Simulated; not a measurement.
# LiTi: one candidate of a structure search

Aim: relax a trial structure of LiTi and see where it ends.

Program: an electronic-structure code. Level of theory: DFT PBE, scalar-relativistic, plane waves, PAW. These are calculated values, not measurements.

## (1) The structure to begin with

The structure is cubic, space group F-43m (No. 216). Conventional cell: a = 4.727 Å, b = 4.727 Å, c = 4.727 Å, α = 90.00°, β = 90.00°, γ = 90.00°. Li (site symmetry -43m) is surrounded by 4 Ti at 2.05 Å. Around Ti (site symmetry -43m) lie 4 Li at 2.05 Å.

Coordinates:

```cif
data_structure
_symmetry_space_group_name_H-M 'P 1'
_symmetry_Int_Tables_number 1
_cell_length_a 3.3427
_cell_length_b 3.3427
_cell_length_c 3.3427
_cell_angle_alpha 60.000
_cell_angle_beta 60.000
_cell_angle_gamma 60.000
_cell_volume 26.41
loop_
_atom_site_label
_atom_site_type_symbol
_atom_site_fract_x
_atom_site_fract_y
_atom_site_fract_z
_atom_site_occupancy
Li1 Li 0.75000 0.75000 0.75000 1
Ti1 Ti 0.00000 0.00000 0.00000 1
```

A structure generator made this guess: species swapped into a database cell of CdS (F-43m, No. 216), with Ti on the Cd sites and Li on the S sites. The dimensions are guesses.

## (2) The guess as it stands, on a coarse mesh

Input file input.yaml:

```yaml
crystal:
  lattice:
    - [0.0, 2.36366333, 2.36366333]
    - [2.36366333, 0.0, 2.36366333]
    - [2.36366333, 2.36366333, 0.0]
  atoms:
    - { symbol: Li, position: [0.75, 0.75, 0.75] }
    - { symbol: Ti, position: [0.0, 0.0, 0.0] }
basis:
  ecutwfc: 420
kpoints:
  mp_grid: { grid: [6, 6, 6] }
hamiltonian:
  xc: pbe
scf:
  occupations: { method: gaussian, width: 0.1 }
  lower_state_search: "off"
output:
  forces: true
  stress: true
  eigenvalues: true
```

On the command line:

```
$ dft run input.yaml --threads 1 --pin off --max-ram 2560MiB --backend cpu --events-out ev --progress --plain --runs-dir out
```

What it wrote, shortened:

```text
[...]
SCF converged after 6 iterations
Free energy (F): -2699.629881 eV
[...]
E sigma→0 (E₀):  -2699.620453 eV
Entropy (-TS):   -0.018856 eV (-9.428 meV/atom)
Fermi energy:    10.531720 eV
[...]
--- Forces (eV/Å), atoms counted from 1 ---
  atom   1  Li    -0.00000000    -0.00000000     0.00000000
  atom   2  Ti    -0.00000000    -0.00000000     0.00000000
[...]
--- Stress (GPa, compression-positive) ---
       21.055714      -0.000000      -0.000000
       -0.000000      21.055714      -0.000000
       -0.000000      -0.000000      21.055714
  P = ⅓ Tr σ = 21.0557 GPa (210.557 kbar)
--- Band table (eV; the first three rows and the last of 16) ---
  k-point 0: bands = ["-46.2057", "-37.3652", "-22.4497", "-22.4497", "-22.4497", "5.2872", "9.9865", "9.9865", "9.9865", "11.9400", "11.9400", "23.0150"]
[...]
```

Run time: 0.65 s. Hardware: 1 thread of Arm Neoverse V2, shared host; peak memory 0.27 GiB.

Read-out: pressure 21.1 GPa, largest force 0.00 eV/Å, gap on this mesh none (metal). A guess like this is first relaxed loosely on the coarse mesh.

## (3) Rough relaxation on the coarse mesh

Changes to input.yaml since step 2:

```diff
@@ -21 +21,6 @@
   eigenvalues: true
+relax:
+  adjacent_minimum: "off"
+  f_tol: 0.04
+  max_steps: 70
+  cell: { stress_tol: 0.4 }
```

On the command line:

```
$ dft run input.yaml --threads 1 --pin off --max-ram 2560MiB --backend cpu --events-out ev --progress --plain --runs-dir out
```

What it wrote:

```text
Warning: RAYON_NUM_THREADS=1 ignored (pool sized by the plan → 1); use --threads N
Engine: dft, aarch64-unknown-linux-gnu
Pseudopotentials: kind: paw
Pseudopotential: Li, paw, valence charge 3, recommended cutoff 420 eV (normal), Li.paw
Pseudopotential: Ti, paw, valence charge 12, recommended cutoff 420 eV (normal), Ti.paw
Functional definition: PBE
  parameter kappa = 0.804
  parameter beta = 0.06672455060314922
  exchange = pbe_x(kappa = kappa, mu = beta*pi^2/3)
  correlation = pbe_c(beta = beta)
Crystal: 2 atoms, lattice volume = 26.411 Å³
Basis set: ecut = 420 eV, 531 PW (Γ), exchange–correlation on 48×48×48 points (8 copies of the dense FFT grid, shifted against one another)
Bands: 12, of which v1, the nominal top of the filled ones, is band 8 counted from 1 (7 counted from 0)
Symmetry: 24 space group operations
Space group: F-43m (ITA 216), of the structure as read, at distance tolerance 3.0e-5 Å
k-points: 16 of 216 (time reversal used)
Non-local potential: Li, projectors of the file, l = 0: 3, l = 1: 2, l = 2: 1
Non-local potential: Ti, projectors of the file, l = 0: 3, l = 1: 2, l = 2: 3, l = 3: 1
PAW form: soft (Blöchl's): semilocal exchange-correlation on the pseudo side does not see the compensation charge
PAW one-centre angular grid: Li, 110 points (default); XC on 64 Gauss nodes
PAW one-centre angular grid: Ti, 590 points (default); XC on 64 Gauss nodes
Initial density: superposition of atomic densities (neutral atoms: chi_scale 0, normalization atom), corrected by the library's trained network
Initial wavefunctions: pseudopotential atomic-orbital guess
Functional: x = pbe(κ = 0.804, μ = 0.2195149727645171), c = pbe(β = 0.06672455060314922)
SCF iter   1: F=—  HF=-2699.683678 eV  |F-HF|=—  |Δ(HF+E_count)|=         —  Δρ=2.27e-2  dr2=1.86e-1  ethr=1.77e-3  ⟨swp⟩=4.8  Hψ=992  notcnv=0
preconditioner: auto → none  [metal: Δε(μ)=0.058 eV  Ē_g=3.687 eV  σ=0.100 eV  W_gap=0.31  n_scr=8 (ndim 8)  ℏωp=16.2 eV  f_vac=0.000  D(μ)=3.72/eV (n_scr^D=58)  sad-step TF]
SCF iter   2: F=—  HF=-2699.654273 eV  |F-HF|=—  |Δ(HF+E_count)|=   2.94e-2  Δρ=1.48e-2  dr2=8.43e-2  ethr=1.24e-3  ⟨swp⟩=2.0  Hψ=375  notcnv=0  defer=4
SCF iter   3: F=—  HF=-2699.629906 eV  |F-HF|=—  |Δ(HF+E_count)|=   2.44e-2  Δρ=1.38e-3  dr2=5.71e-4  ethr=5.62e-4  ⟨swp⟩=2.0  Hψ=283  notcnv=0  defer=5
SCF iter   4: F=—  HF=-2699.629880 eV  |F-HF|=—  |Δ(HF+E_count)|=   2.58e-5  Δρ=3.68e-4  dr2=2.50e-5  ethr=3.81e-6  ⟨swp⟩=2.2  Hψ=316  notcnv=0  defer=5
SCF iter   5: F=—  HF=-2699.629881 eV  |F-HF|=—  |Δ(HF+E_count)|=   6.57e-7  Δρ=5.05e-5  dr2=3.35e-7  ethr=1.67e-7  ⟨swp⟩=3.0  Hψ=318  notcnv=0  defer=5
SCF iter   6: F=-2699.629881 eV  HF=-2699.629881 eV  |F-HF|=7.73e-10  |Δ(HF+E_count)|=   1.32e-7  Δρ=4.13e-6  dr2=1.87e-9  ethr=6.67e-10  ⟨swp⟩=5.9  Hψ=864  notcnv=0
SCF 1 converged in 6 iterations: F = -2699.629881 eV  dr2 = 1.87e-9
relax step   1: F+E_penalty+E_count = -2699.62988076 eV  Δ(F+E_penalty+E_count) = +0.000e0 eV  max|allowed force component| = 1.108e-16 eV/Å  Δτ_max = 0.0000 Å  P = +21.056 GPa  Ω = 26.411 Å³  (6 SCF iters, dr2 threshold 1.00e-7 eV, accepted)
Crystal: 2 atoms, lattice volume = 29.159 Å³
Basis set: ecut = 420 eV, 537 PW (Γ), exchange–correlation on 48×48×48 points (8 copies of the dense FFT grid, shifted against one another)
Initial density: handed on by an earlier stage of this run
Initial wavefunctions: those handed on with the density
iter 1 solved again at ethr=2.76e-5 eV; its pass at ethr=3.10e-3 eV (dr2=4.15e-3 eV) is discarded
SCF iter   1: F=—  HF=-2699.930967 eV  |F-HF|=—  |Δ(HF+E_count)|=         —  Δρ=3.76e-3  dr2=4.09e-3  ethr=2.76e-5  ⟨swp⟩=1.0  Hψ=1341  notcnv=0
preconditioner: auto → none  [insulator: Δε(μ)=0.111 eV  Ē_g=3.442 eV  σ=0.100 eV  W_gap=0.51  n_scr=8 (ndim 8)  ℏωp=15.4 eV  f_vac=0.000  D(μ)=4.31/eV (n_scr^D=64)  ε∞_Penn≈21.0]
SCF iter   2: F=—  HF=-2699.929689 eV  |F-HF|=—  |Δ(HF+E_count)|=   1.28e-3  Δρ=1.76e-3  dr2=9.04e-4  ethr=2.73e-5  ⟨swp⟩=1.1  Hψ=208  notcnv=0
SCF iter   3: F=—  HF=-2699.929372 eV  |F-HF|=—  |Δ(HF+E_count)|=   3.17e-4  Δρ=1.01e-4  dr2=2.21e-6  ethr=6.03e-6  ⟨swp⟩=2.1  Hψ=290  notcnv=0
SCF iter   4: F=—  HF=-2699.929372 eV  |F-HF|=—  |Δ(HF+E_count)|=   2.62e-7  Δρ=1.44e-5  dr2=3.58e-8  ethr=1.47e-8  ⟨swp⟩=2.4  Hψ=315  notcnv=0
iter 5 did not close the SCF: its close was put off for the readings that it lacked (scf_convergence_deferred on its scf_iter line)
SCF iter   5: F=-2699.929372 eV  HF=-2699.929372 eV  |F-HF|=8.28e-10  |Δ(HF+E_count)|=   1.30e-8  Δρ=1.93e-6  dr2=1.04e-9  ethr=2.38e-10  ⟨swp⟩=2.2  Hψ=259  notcnv=0
SCF iter   6: F=-2699.929372 eV  HF=-2699.929372 eV  |F-HF|=6.18e-11  |Δ(HF+E_count)|=  1.49e-10  Δρ=4.85e-7  dr2=6.44e-11  ethr=6.92e-12  ⟨swp⟩=1.3  Hψ=558  notcnv=0
SCF 2 converged in 6 iterations: F = -2699.929372 eV  dr2 = 6.44e-11
relax step   2: F+E_penalty+E_count = -2699.92937232 eV  Δ(F+E_penalty+E_count) = -2.995e-1 eV  max|allowed force component| = 1.497e-16 eV/Å  Δτ_max = 0.0000 Å  P = +14.331 GPa  Ω = 29.159 Å³  energy of the carried Pulay correction = -2.293e-4 eV  (6 SCF iters, dr2 threshold 2.00e-7 eV, accepted)
Crystal: 2 atoms, lattice volume = 33.482 Å³
Basis set: ecut = 420 eV, 645 PW (Γ), exchange–correlation on 48×48×48 points (8 copies of the dense FFT grid, shifted against one another)
iter 1 solved again at ethr=4.86e-5 eV; its pass at ethr=3.10e-3 eV (dr2=7.29e-3 eV) is discarded
SCF iter   1: F=—  HF=-2700.216862 eV  |F-HF|=—  |Δ(HF+E_count)|=         —  Δρ=4.43e-3  dr2=7.12e-3  ethr=4.86e-5  ⟨swp⟩=1.6  Hψ=1330  notcnv=0
preconditioner: auto → none  [metal: Δε(μ)=0.093 eV  Ē_g=2.974 eV  σ=0.100 eV  W_gap=0.45  n_scr=8 (ndim 8)  ℏωp=14.3 eV  f_vac=0.000  D(μ)=5.90/eV (n_scr^D=112)]
SCF iter   2: F=—  HF=-2700.214680 eV  |F-HF|=—  |Δ(HF+E_count)|=   2.18e-3  Δρ=2.14e-3  dr2=1.68e-3  ethr=4.75e-5  ⟨swp⟩=1.0  Hψ=192  notcnv=0
SCF iter   3: F=—  HF=-2700.214110 eV  |F-HF|=—  |Δ(HF+E_count)|=   5.71e-4  Δρ=1.52e-4  dr2=5.70e-6  ethr=1.12e-5  ⟨swp⟩=2.0  Hψ=297  notcnv=0
SCF iter   4: F=—  HF=-2700.214100 eV  |F-HF|=—  |Δ(HF+E_count)|=   9.53e-6  Δρ=4.40e-5  dr2=5.91e-7  ethr=3.80e-8  ⟨swp⟩=2.6  Hψ=319  notcnv=0
iter 5 did not close the SCF: its close was put off for the readings that it lacked (scf_convergence_deferred on its scf_iter line)
SCF iter   5: F=-2700.214100 eV  HF=-2700.214100 eV  |F-HF|=3.13e-8  |Δ(HF+E_count)|=   5.38e-8  Δρ=9.92e-6  dr2=3.33e-8  ethr=3.94e-9  ⟨swp⟩=3.0  Hψ=314  notcnv=0
SCF iter   6: F=-2700.214100 eV  HF=-2700.214100 eV  |F-HF|=3.91e-11  |Δ(HF+E_count)|=   9.32e-9  Δρ=1.12e-6  dr2=2.02e-10  ethr=2.22e-10  ⟨swp⟩=2.2  Hψ=677  notcnv=0
SCF 3 converged in 6 iterations: F = -2700.214100 eV  dr2 = 2.02e-10
relax step   3: F+E_penalty+E_count = -2700.21410002 eV  Δ(F+E_penalty+E_count) = -2.847e-1 eV  max|allowed force component| = 1.343e-16 eV/Å  Δτ_max = 0.0000 Å  P = +7.321 GPa  Ω = 33.482 Å³  energy of the carried Pulay correction = -5.479e-4 eV  (6 SCF iters, dr2 threshold 2.00e-7 eV, accepted)
[... 12 lines left out ...]
relax step   4: F+E_penalty+E_count = -2700.34487212 eV  Δ(F+E_penalty+E_count) = -1.308e-1 eV  max|allowed force component| = 1.071e-16 eV/Å  Δτ_max = 0.0000 Å  P = +1.895 GPa  Ω = 38.143 Å³  energy of the carried Pulay correction = -8.444e-4 eV  (6 SCF iters, dr2 threshold 2.00e-7 eV, accepted)
[... 11 lines left out ...]
relax step   5: F+E_penalty+E_count = -2700.35543780 eV  Δ(F+E_penalty+E_count) = -1.057e-2 eV  max|allowed force component| = 9.541e-17 eV/Å  Δτ_max = 0.0000 Å  P = -0.129 GPa  Ω = 40.089 Å³  energy of the carried Pulay correction = -9.562e-4 eV  (6 SCF iters, dr2 threshold 2.00e-7 eV, accepted)
[... 11 lines left out ...]
relax step   6: F+E_penalty+E_count = -2700.40278417 eV  Δ(F+E_penalty+E_count) = -4.735e-2 eV  max|allowed force component| = 7.922e-17 eV/Å  Δτ_max = 0.0000 Å  P = +2.001 GPa  Ω = 40.089 Å³  stress off target by 2.00e0 GPa  SCF on the basis re-selected at this cell (its energy is not comparable with the rows above)  (6 SCF iters)
[... 13 lines left out ...]
relax step   7: F+E_penalty+E_count = -2700.42109416 eV  Δ(F+E_penalty+E_count) = -1.831e-2 eV  max|allowed force component| = 1.117e-16 eV/Å  Δτ_max = 0.0000 Å  P = +0.915 GPa  Ω = 42.140 Å³  energy of the carried Pulay correction = -1.320e-4 eV  (6 SCF iters, dr2 threshold 2.00e-7 eV, accepted)
[... 11 lines left out ...]
relax step   8: F+E_penalty+E_count = -2700.42655554 eV  Δ(F+E_penalty+E_count) = -5.461e-3 eV  max|allowed force component| = 9.180e-17 eV/Å  Δτ_max = 0.0000 Å  P = +0.058 GPa  Ω = 44.039 Å³  energy of the carried Pulay correction = -3.087e-4 eV  (6 SCF iters, dr2 threshold 2.00e-7 eV, accepted)
iter 1 solved again at ethr=1.26e-8 eV; its pass at ethr=3.10e-3 eV (dr2=1.89e-6 eV) is discarded
SCF iter   1: F=—  HF=-2700.426460 eV  |F-HF|=—  |Δ(HF+E_count)|=         —  Δρ=3.19e-4  dr2=1.05e-6  ethr=1.26e-8  ⟨swp⟩=2.8  Hψ=1493  notcnv=0
preconditioner: auto → Kerker (q_TF=auto, 2.280 Å⁻¹)  [metal: Δε(μ)=0.032 eV  Ē_g=2.284 eV  σ=0.100 eV  W_gap=0.18  n_scr=14 (ndim 8)  ℏωp=12.5 eV  f_vac=0.000  D(μ)=8.11/eV (n_scr^D=136)]
SCF iter   2: F=—  HF=-2700.426660 eV  |F-HF|=—  |Δ(HF+E_count)|=   1.99e-4  Δρ=1.62e-4  dr2=2.84e-7  ethr=6.99e-9  ⟨swp⟩=2.0  Hψ=220  notcnv=0
SCF iter   3: F=—  HF=-2700.426730 eV  |F-HF|=—  |Δ(HF+E_count)|=   6.97e-5  Δρ=3.58e-6  dr2=4.30e-9  ethr=1.89e-9  ⟨swp⟩=2.1  Hψ=252  notcnv=0
iter 4 did not close the SCF: its close was put off for the readings that it lacked (scf_convergence_deferred on its scf_iter line)
SCF iter   4: F=-2700.426730 eV  HF=-2700.426730 eV  |F-HF|=1.09e-9  |Δ(HF+E_count)|=   1.09e-8  Δρ=1.45e-6  dr2=1.21e-9  ethr=2.87e-11  ⟨swp⟩=2.1  Hψ=229  notcnv=0
iter 5 did not close the SCF: its close was put off for the readings that it lacked (scf_convergence_deferred on its scf_iter line)
SCF iter   5: F=-2700.426730 eV  HF=-2700.426730 eV  |F-HF|=2.77e-11  |Δ(HF+E_count)|=   1.19e-9  Δρ=4.03e-7  dr2=1.29e-10  ethr=8.08e-12  ⟨swp⟩=1.1  Hψ=200  notcnv=0
SCF iter   6: F=-2700.426730 eV  HF=-2700.426730 eV  |F-HF|=4.55e-13  |Δ(HF+E_count)|=  3.87e-11  Δρ=1.25e-7  dr2=7.10e-12  ethr=1.00e-12  ⟨swp⟩=1.4  Hψ=566  notcnv=0
SCF 9 converged in 6 iterations: F = -2700.426730 eV  dr2 = 7.10e-12
relax step   9: F+E_penalty+E_count = -2700.42672957 eV  Δ(F+E_penalty+E_count) = -1.740e-4 eV  max|allowed force component| = 9.151e-17 eV/Å  Δτ_max = 0.0000 Å  P = +0.059 GPa  Ω = 44.039 Å³  stress off target by 5.92e-2 GPa  SCF on the basis re-selected at this cell (its energy is not comparable with the rows above)  (6 SCF iters)
basis re-selected at this cell: Δ(F+E_penalty+E_count) = -1.740e-4 eV, ΔP = +0.001 GPa vs the last step (what re-selecting the basis moved, of the pressure what is left beyond the Pulay correction that the steps carried, after the strain that the cell walked since its last selection, with what the two solves' SCF thresholds leave and, on support functions, any second-order correction that the steps lacked; it is no measure of the basis error at this ecutwfc). This SCF's stress stands 5.92e-2 GPa from its target on what of the cell is left free (relax.cell.stress_tol is 4.00e-1 GPa) and its largest allowed force component is 9.15e-17 eV/Å (relax.f_tol is 4.00e-2 eV/Å): within both
SCF converged after 6 iterations
Free energy (F): -2700.426730 eV
Harris-Foulkes:  -2700.426730 eV  (|F-HF|=4.55e-13)
Internal energy: -2700.386171 eV  (E = F + TS)
E sigma→0 (E₀):  -2700.406450 eV
Entropy (-TS):   -0.040559 eV (-20.279 meV/atom)
Fermi energy:    5.140409 eV
--- Per-component energies (eV) ---
  E_band       = -336.343740
  E_kinetic    = 291.431164
  E_local      = -1351.910087  (includes V_loc(G=0)·N_el)
  E_nonlocal   = -20.725529
  E_hartree    = 530.595789
  E_xc         = -104.649928
  E_vxc        = -130.994323  (∫ρ·V_xc dr)
  E_paw        = -1070.005188  (= ΣΔE_a)
  E_vpaw       = -185.336792  (= ΣTr[D̂ρ^β])
  E_aug_tail   = 0.000139  (compensation charges beyond the density's cutoff)
  E_ewald      = -975.122531
  E_smearing   = -0.040559  (= −TS)
  E_closure    = 0.000000  (closes the sum)
  Σ components = -2700.426730   (vs F -2700.426730, Δ=0.00e0)
--- Forces (eV/Å), atoms counted from 1 ---
  atom   1  Li    -0.00000000    -0.00000000    -0.00000000
  atom   2  Ti    -0.00000000     0.00000000     0.00000000
  max |Σ_I F_I| component: 1.87e-16 eV/Å
--- Stress (GPa, compression-positive) ---
        0.059178       0.000000       0.000000
        0.000000       0.059178      -0.000000
        0.000000       0.000000       0.059178
  P = ⅓ Tr σ = 0.0592 GPa (0.592 kbar)
--- Band table (eV; the first three rows and the last of 16) ---
  k-point 0: bands = ["-52.1328", "-41.1621", "-28.4041", "-28.4041", "-28.4041", "0.9434", "5.0065", "5.0065", "5.0065", "6.0524", "6.0524", "14.4372"]
  k-point 1: bands = ["-52.1323", "-41.1627", "-28.4090", "-28.4052", "-28.4052", "1.3120", "4.9644", "5.1114", "5.1114", "6.0123", "6.0123", "11.4052"]
  k-point 2: bands = ["-52.1311", "-41.1639", "-28.4188", "-28.4072", "-28.4072", "2.3443", "4.8074", "5.1907", "5.1907", "6.1372", "6.1372", "8.4060"]
  k-point 15: bands = ["-52.1297", "-41.1654", "-28.4207", "-28.4144", "-28.4142", "3.9015", "4.8886", "5.3182", "5.7005", "6.2954", "6.8787", "7.1211"]
--- Relaxed structure (7 steps of the walk, 7 accepted, 2 SCFs on fresh bases) ---
  F+E_penalty+E_count = -2700.42672957 eV   max|allowed force component| = 9.151e-17 eV/Å   (the final SCF, on the basis selected at the relaxed cell)
  cell:  # Å, volume = 44.0389 Å³
    - [4.2418972173855785e-33, 2.802864723936887, 2.802864723936887]
    - [2.802864723936887, -4.1654666368921473e-33, 2.802864723936887]
    - [2.802864723936887, 2.802864723936887, -2.6304858119823492e-33]
  atoms:
    - { symbol: Li, position: [0.75, 0.75, 0.75] }
    - { symbol: Ti, position: [5.618774780488859e-34, -6.433581999411715e-34, -1.0405767191660635e-33] }
```

Wall time 7 s (1 thread of Arm Neoverse V2, shared host); peak memory 0.29 GiB.

The steps of the relaxation:

```
step  E - E(step 1) (eV/cell)  largest force component (eV/Å)  pressure (GPa)  volume (Å³)
   1                   0.0000                          0.0000           21.06        26.41
   2                  -0.2995                          0.0000           14.33        29.16
   3                  -0.5842                          0.0000            7.32        33.48
   4                  -0.7150                          0.0000            1.90        38.14
   5                  -0.7256                          0.0000           -0.13        40.09
   6                  -0.7729                          0.0000            2.00        40.09
   7                  -0.7912                          0.0000            0.92        42.14
   8                  -0.7967                          0.0000            0.06        44.04
   9                  -0.7968                          0.0000            0.06        44.04
```

Step 1 is the start. Steps 6, 9 each repeat the geometry before them on a plane-wave basis chosen anew, so the energy can jump there without any move.

Lengths and angles in the start's conventional setting:

|  | before | after | change |
| --- | --- | --- | --- |
| a (Å) | 4.727 | 5.606 | +18.6 % |
| b (Å) | 4.727 | 5.606 | +18.6 % |
| c (Å) | 4.727 | 5.606 | +18.6 % |
| volume (Å³/atom) | 13.21 | 22.02 | +66.7 % |
| shortest distance (Å) | 2.047 | 2.427 | +18.6 % |
| space group (0.01 Å) | F-43m | F-43m | same |

Forces and stress were held to the start's 24 operations: a distortion of lower symmetry was not tested.

## (4) Spin check on a coarse mesh

Input file input.yaml:

```yaml
crystal:
  lattice:
    - [0.0, 2.8028647239, 2.8028647239]
    - [2.8028647239, 0.0, 2.8028647239]
    - [2.8028647239, 2.8028647239, 0.0]
  atoms:
    - { symbol: Li, position: [0.25, 0.25, 0.25] }
    - { symbol: Ti, position: [0.0, 0.0, 0.0], spin: 1.0 }
basis:
  ecutwfc: 420
kpoints:
  mp_grid: { grid: [6, 6, 6] }
hamiltonian:
  xc: pbe
scf:
  occupations: { method: gaussian, width: 0.1 }
  lower_state_search: "off"
output:
  forces: true
  stress: true
  eigenvalues: true
  populations: true
magnetization:
  spin_polarized: true
```

On the command line:

```
$ dft run input.yaml --threads 1 --pin off --max-ram 2560MiB --backend cpu --events-out ev --progress --plain --runs-dir out
```

What it wrote, shortened:

```text
[...]
SCF converged after 19 iterations
Magnetization: 2.4096 μB (8.7048 up, 6.2952 down)
Absolute magnetization: 2.4151 μB (∫|ρ↑−ρ↓|, with the PAW one-centre terms)
Spin contamination: 0.0119 ħ² per cell (⟨S²⟩ above its minimum at these occupations)
Per-site moments (μB) at R_I (Å): [(0.1862421929123629, 1.001282722385821), (1.4768892197732058, 1.001282722385821)]
Free energy (F): -2700.805396 eV
[...]
       -0.000000       0.000000       1.541423
  P = ⅓ Tr σ = 1.5414 GPa (15.414 kbar)
--- Band table (eV; the first three rows and the last of 32) ---
  k-point 0 ↑: bands = ["-52.4303", "-41.3037", "-28.7260", "-28.7260", "-28.7260", "0.6229", "4.4707", "4.4707", "4.4707", "5.8789", "5.8789", "14.0894"]
[...]
--- Löwdin populations: 2 sites ---
  site symbol       q [e]    m [muB]
     0     Li      2.8002     0.0978
     1     Ti     11.9012     2.2272
  spilling = 0.019908 (of n_electrons = 15.000000)
```

Wall time 3.3 s (1 thread of Arm Neoverse V2, shared host); peak memory 0.29 GiB.

Per atom:

```tsv
atom	moment in the atom's sphere (μB)	Löwdin electrons
Li1	0.19	2.80
Ti2	1.48	11.90
```

The Löwdin counts miss 0.30 of the 15 electrons, which the atomic orbitals do not span, so they are no charges.

The same cell is solved with trial moments on Ti. The largest site moment that stays is 1.48 μB and the cell's total 2.41 μB. The workflow keeps spin only above 0.25 μB on a site, so spin is kept from here on.

[end of part 1 of 4]
